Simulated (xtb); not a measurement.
**GFN1-xTB run of CH8NPSSi (SMILES CS[SiH](N)P)**

Aim: the vertical singlet–triplet gap of CH8NPSSi at GFN1-xTB, from 2 runs. 

The calculation is run with xtb 6.7.1.

20 further runs of the same task are left out: 20 set aside as unsound or not needed.

**1. The structure to begin with**

CH8NPSSi has 13 atoms, charge 0, and is taken as a singlet. SMILES: `CS[SiH](N)P`. The shape is that of a GFN2-xTB optimisation. This is one conformer, not always the lowest.

Bond lengths: C1–S2 1.818 Å, S2–Si3 2.164 Å, Si3–N4 1.720 Å, Si3–P5 2.232 Å, C1–H6 1.085 Å, C1–H7 1.086 Å, C1–H8 1.085 Å, Si3–H9 1.467 Å, N4–H10 1.007 Å, N4–H11 1.007 Å, P5–H12 1.381 Å, P5–H13 1.381 Å. Some angles: C1–S2–Si3 98.1°, S2–Si3–N4 114.2°, S2–Si3–P5 109.1°, N4–Si3–P5 105.0°, S2–C1–H6 109.9°, S2–C1–H7 109.7°, S2–C1–H8 106.8°, S2–Si3–H9 105.1°, N4–Si3–H9 105.6°, P5–Si3–H9 118.1°.

**2. Energy and gradient at GFN1-xTB**

Contents of in.coord:

```
$coord angs
    -1.9861900     0.3248600     1.2110700  C
    -0.4677900     1.3032800     1.0076500  S
     0.4678200     0.1014200    -0.5296800  Si
     0.5893100    -1.5694300    -0.1419500  N
     2.5744100     0.7838300    -0.8111900  P
    -2.4962800     0.2328900     0.2577200  H
    -1.7389400    -0.6556600     1.6060600  H
    -2.6118900     0.8593700     1.9177000  H
    -0.4407700     0.1752400    -1.6790700  H
    -0.1943200    -2.0814800     0.2283300  H
     1.4576600    -1.9473700     0.2011100  H
     2.2434800     2.0851600    -1.1340000  H
     2.6035000     0.3878900    -2.1337400  H
$end
```

Launch:

```sh
xtb in.coord --grad -u 0 --json --gfn 1 > xtb.out
```

Output, shortened:

```text
* xtb version 6.7.1
[...]
          :  # basis functions                  54          :
[...]
          :  # electrons                        32          :
[...]
          :  Hamiltonian                  GFN1-xTB          :
[...]
          :  net charge                          0          :
          :  unpaired electrons                  0          :
[...]
   *** convergence criteria satisfied after 11 iterations ***
[...]
         ::                     SUMMARY                     ::
         :::::::::::::::::::::::::::::::::::::::::::::::::::::
         :: total energy             -17.901420506596 Eh    ::
         :: gradient norm              0.031148779557 Eh/a0 ::
         :: HOMO-LUMO gap              5.165654335459 eV    ::
         ::.................................................::
         :: SCC energy               -18.056302194112 Eh    ::
         :: -> electrostatic           0.023983824881 Eh    ::
         :: repulsion energy           0.160813534710 Eh    ::
         :: dispersion energy         -0.005931847194 Eh    ::
         :: halogen bond corr.         0.000000000000 Eh    ::
         :: add. restraining           0.000000000000 Eh    ::
         :: total charge              -0.000000000000 e     ::
         :::::::::::::::::::::::::::::::::::::::::::::::::::::
[...]
        16        2.0000           -0.3859626             -10.5026 (HOMO)
        17                         -0.1961283              -5.3369 (LUMO)
[...]
     #   Z sym  total        # sym  WBO       # sym  WBO       # sym  WBO
 ---------------------------------------------------------------------------
     1   6 C    3.987 --     7 H    0.992     6 H    0.991     8 H    0.991
                             2 S    0.949
     2  16 S    2.287 --     3 Si   1.220     1 C    0.949
     3  14 Si   4.828 --     4 N    1.280     2 S    1.220     5 P    1.158
                             9 H    0.918
     4   7 N    3.186 --     3 Si   1.280    10 H    0.917    11 H    0.914
     5  15 P    3.133 --     3 Si   1.158    12 H    0.942    13 H    0.938
     6   1 H    1.011 --     1 C    0.991
     7   1 H    1.013 --     1 C    0.992
     8   1 H    1.016 --     1 C    0.991
     9   1 H    0.993 --     3 Si   0.918
    10   1 H    0.960 --     4 N    0.917
    11   1 H    0.961 --     4 N    0.914
[...]
          | TOTAL ENERGY              -17.901420506596 Eh   |
          | GRADIENT NORM               0.031148779557 Eh/α |
          | HOMO-LUMO GAP               5.165654335459 eV   |
           -------------------------------------------------
[...]
```

Standard error:

```text
normal termination of xtb
```

Run time: 0.046 s. Hardware: 1 thread of Intel Xeon Platinum 8488C (Sapphire Rapids), shared host.

**3. The triplet at the same level**

Contents of .CHRG:

```
0
```

Contents of .UHF:

```
2
```

Contents of coord:

```
$coord angs
    -1.9861900     0.3248600     1.2110700  C
    -0.4677900     1.3032800     1.0076500  S
     0.4678200     0.1014200    -0.5296800  Si
     0.5893100    -1.5694300    -0.1419500  N
     2.5744100     0.7838300    -0.8111900  P
    -2.4962800     0.2328900     0.2577200  H
    -1.7389400    -0.6556600     1.6060600  H
    -2.6118900     0.8593700     1.9177000  H
    -0.4407700     0.1752400    -1.6790700  H
    -0.1943200    -2.0814800     0.2283300  H
     1.4576600    -1.9473700     0.2011100  H
     2.2434800     2.0851600    -1.1340000  H
     2.6035000     0.3878900    -2.1337400  H
$end
```

Launch:

```sh
xtb --gfn1 --grad --json -- coord > coord.out
```

Output, shortened:

```text
* xtb version 6.7.1
[...]
[WARNING] Please study the warnings concerning your input carefully
-1- prog_main_parseArguments: The use of '--gfn1' is discouraged, please use '--gfn 1' next time
########################################################################
[...]
          :  # basis functions                  54          :
[...]
          :  # electrons                        32          :
[...]
          :  Hamiltonian                  GFN1-xTB          :
[...]
          :  net charge                          0          :
          :  unpaired electrons                  2          :
[...]
   *** convergence criteria satisfied after 20 iterations ***
[...]
         ::                     SUMMARY                     ::
         :::::::::::::::::::::::::::::::::::::::::::::::::::::
         :: total energy             -17.707947384644 Eh    ::
         :: gradient norm              0.089072668251 Eh/a0 ::
         :: HOMO-LUMO gap              0.407779448731 eV    ::
         ::.................................................::
         :: SCC energy               -17.862829072160 Eh    ::
         :: -> electrostatic           0.019706557390 Eh    ::
         :: repulsion energy           0.160813534710 Eh    ::
         :: dispersion energy         -0.005931847194 Eh    ::
         :: halogen bond corr.         0.000000000000 Eh    ::
         :: add. restraining           0.000000000000 Eh    ::
         :: total charge              -0.000000000000 e     ::
         :::::::::::::::::::::::::::::::::::::::::::::::::::::
[...]
        17        0.9996           -0.1942198              -5.2850 (HOMO)
        18        0.0004           -0.1792342              -4.8772 (LUMO)
[...]
          | TOTAL ENERGY              -17.707947384644 Eh   |
          | GRADIENT NORM               0.089072668251 Eh/α |
          | HOMO-LUMO GAP               0.407779448731 eV   |
           -------------------------------------------------
[...]
```

Standard error:

```text
normal termination of xtb
```

Run time: 0.054 s. Hardware: 1 thread of Intel Xeon Platinum 8488C (Sapphire Rapids), shared host.

**4. Results**

At GFN1-xTB:

| quantity | value |
| --- | --- |
| singlet: total energy | -17.90142 Eh |
| singlet: dipole moment | 2.17 D |
| singlet: HOMO energy | -10.50 eV |
| singlet: LUMO energy | -5.34 eV |
| singlet: HOMO–LUMO gap | 5.17 eV |
| singlet: dispersion energy | -15.57 kJ/mol |
| singlet: largest force on an atom | 1.029 eV/Å |
| triplet: total energy | -17.70795 Eh |
| triplet: dipole moment | 2.23 D |
| triplet: HOMO energy (partly filled) | -5.29 eV |
| triplet: LUMO energy | -4.88 eV |
| triplet: dispersion energy | -15.57 kJ/mol |
| triplet: largest force on an atom | 2.657 eV/Å |
| vertical energy of the triplet above the singlet | 5.265 eV |

In words: The method runs without spin polarisation, so open shells lack the exchange term that lowers high spin: such gaps come out too high and can have the wrong sign. The largest force (singlet) is 1.03 eV/Å: the shape isn't a stationary point for this species at this level. At this shape the triplet lies 5.26 eV (508 kJ/mol) above the singlet. Mulliken charges (singlet) run from -0.50 on N4 to +0.28 on Si3.
